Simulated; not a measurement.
# Te: one candidate of a structure search, part 3 of 3

Aim: relax a trial structure of Te and see where it ends.

DFT PBE, scalar-relativistic, plane waves, PAW.

**6. Second relaxation, mesh chosen anew**

The input, input.yaml:

```yaml
crystal:
  lattice:
    - [6.0447729733, 0.0, 0.0]
    - [-3.0223864866, 5.234926955, 0.0]
    - [0.0, 0.0, 23.8]
  atoms:
    - { symbol: Te, position: [0.5, 0.0, 0.2941176471] }
    - { symbol: Te, position: [0.0, 0.5, 0.2941176471] }
    - { symbol: Te, position: [0.5, 0.5, 0.2941176471] }
  periodic: [true, true, false]
basis:
  ecutwfc: 420
kpoints:
  mp_grid: { grid: [12, 12, 1] }
hamiltonian:
  xc: pbe
scf:
  occupations: { method: gaussian, width: 0.1 }
output:
  forces: true
  stress: true
  eigenvalues: true
relax:
  adjacent_minimum: "off"
  f_tol: 0.01
  max_steps: 80
  cell: { stress_2d_tol: 0.02 }
```

Launch:

```bash
$ dft run input.yaml --threads 1 --pin off --max-ram 2048MiB --backend cpu --events-out ev --progress --plain --runs-dir out
```

Log, cut to the lines that bear on the results:

```text
Warning: RAYON_NUM_THREADS=1 ignored (pool sized by the plan → 1); use --threads N
[...]
Pseudopotentials: kind: paw
Pseudopotential: Te, paw, valence charge 16, recommended cutoff 420 eV (normal), Te.paw
Functional definition: PBE
[...]
Crystal: 3 atoms, lattice volume = 753.126 Å³
Basis set: ecut = 420 eV, 14665 PW (Γ), exchange–correlation on 90×90×320 points (8 copies of the dense FFT grid, shifted against one another)
[...]
  F+E_penalty+E_count = -20938.59044034 eV   max|allowed force component| = 7.012e-30 eV/Å   (the final SCF, on the basis selected at the relaxed cell)
  cell:  # Å, volume = 760.0264 Å³
    - [6.072402434070217, -2.8999591124161648e-11, 0.0]
    - [-3.0362012170099946, 5.2588547699217685, 0.0]
    - [0.0, 0.0, 23.8]
  atoms:
    - { symbol: Te, position: [0.5000000000000001, -8.077935669463161e-28, 0.29411764710000005] }
    - { symbol: Te, position: [-2.7755575615628914e-17, 0.5000000000000001, 0.29411764710000005] }
    - { symbol: Te, position: [0.5, 0.5, 0.29411764710000005] }
```

Run time: 2 min. Hardware: 1 thread of AMD EPYC 7R43 (Zen 3), shared host; peak memory 0.94 GiB.

The steps of the relaxation:

| step | energy from step 1 (eV/cell) | largest force component (eV/Å) | area (Å²) |
| --- | --- | --- | --- |
| 1 | 0.0000 | 0.0000 | 31.644 |
| 2 | -0.0019 | 0.0000 | 31.868 |
| 3 | -0.0020 | 0.0000 | 31.934 |
| 4 | -0.0021 | 0.0000 | 31.934 |

Step 1 is the start. The plane-wave basis is chosen anew at step 4, where the geometry repeats and the energy can jump.

|  | before | after |
| --- | --- | --- |
| a (Å) | 6.045 | 6.072 |
| b (Å) | 6.045 | 6.072 |
| γ (°) | 120.0 | 120.0 |
| area (Å²/atom) | 10.55 | 10.64 |
| thickness between outermost nuclei (Å) | 0.00 | 0.00 |
| shortest distance (Å) | 3.022 | 3.036 |
| layer group | p6/mmm (No. 80) | p6/mmm (No. 80) |

**7. Variant: ecutrho_ratio 6, eigensolver.kind davidson, scf.algorithm density_mixing**

The input, input.yaml:

```yaml
crystal:
  lattice:
    - [6.0724024341, 0.0, 0.0]
    - [-3.036201217, 5.2588547699, 0.0]
    - [0.0, 0.0, 23.8]
  atoms:
    - { symbol: Te, position: [0.5, 0.0, 0.2941176471] }
    - { symbol: Te, position: [0.0, 0.5, 0.2941176471] }
    - { symbol: Te, position: [0.5, 0.5, 0.2941176471] }
  periodic: [true, true, false]
basis:
  ecutwfc: 420
  ecutrho_ratio: 6
kpoints:
  mp_grid: { grid: [12, 12, 1] }
hamiltonian:
  xc: pbe
scf:
  occupations: { method: gaussian, width: 0.1 }
  eigensolver: { kind: davidson }
  algorithm: density_mixing
output:
  forces: true
  eigenvalues: true
  stress: true
```

Launch:

```bash
$ dft run input.yaml --threads 1 --pin off --max-ram 2048MiB --backend cpu --events-out ev --progress --plain --runs-dir out
```

Log, cut to the lines that bear on the results:

```text
Warning: RAYON_NUM_THREADS=1 ignored (pool sized by the plan → 1); use --threads N
[...]
Pseudopotentials: kind: paw
Pseudopotential: Te, paw, valence charge 16, recommended cutoff 420 eV (normal), Te.paw
Functional definition: PBE
[...]
Crystal: 3 atoms, lattice volume = 760.026 Å³
Basis set: ecut = 420 eV, 14857 PW (Γ), exchange–correlation on 100×100×400 points (8 copies of the dense FFT grid, shifted against one another)
[...]
--- Forces (eV/Å), atoms counted from 1 ---
  atom   1  Te    -0.00000000    -0.00000000     0.00000000
  atom   2  Te    -0.00000000     0.00000000     0.00000000
  atom   3  Te     0.00000000     0.00000000     0.00000000
[...]
--- 2D stress c σ (N/m, compression-positive) ---
        0.000850      -0.000000       0.000000
       -0.000000       0.000850       0.000000
        0.000000       0.000000       0.000000
  P = ½ c Tr σ = 0.0009 N/m
--- Band table (eV; the first three rows and the last of 19) ---
[...]
  ° read free of the cell's end (the report's vacuum.weakly_bound_levels)
```

Wall time 52 s (1 thread of AMD EPYC 7R43 (Zen 3), shared host); peak memory 1.1 GiB.

| run | ending | energy change | gap (eV) | force (eV/Å) | cycles | time |
| --- | --- | --- | --- | --- | --- | --- |
| step 6 | converged | 0 | 0.00 | 0.00 | - | 2 min |
| variant | converged | 0.0 meV/atom | 0.00 | 0.00 | 7 | 52 s |

Changing the numerical grids and solver hardly moves the energy: 0.0 meV/atom.

**8. Summary of results**

This closing draws on all 3 parts. Changes of volume or cell count from the first structure of part 1.

```
                              quantity                                 value
symmetry at the end (tolerance 0.05 Å)           layer group p6/mmm (No. 80)
                          relaxed cell  a = 6.072 Å, b = 6.072 Å, γ = 120.0°
                                  area                         10.64 Å²/atom
    thickness between outermost nuclei                                0.00 Å
        energy over the standard state                         +0.44 eV/atom
                       gap on the mesh                          none (metal)
```

**Reading.** The layer group p6/mmm (No. 80) is kept, and the area per atom shrinks by 18.8 % from the first guess. It lies above the element's standard state, so it is metastable at best. No finished test with a distortion of lower symmetry is shown, so the end may be a saddle point. These runs have no spin-orbit coupling; with Te it would split and shift bands.
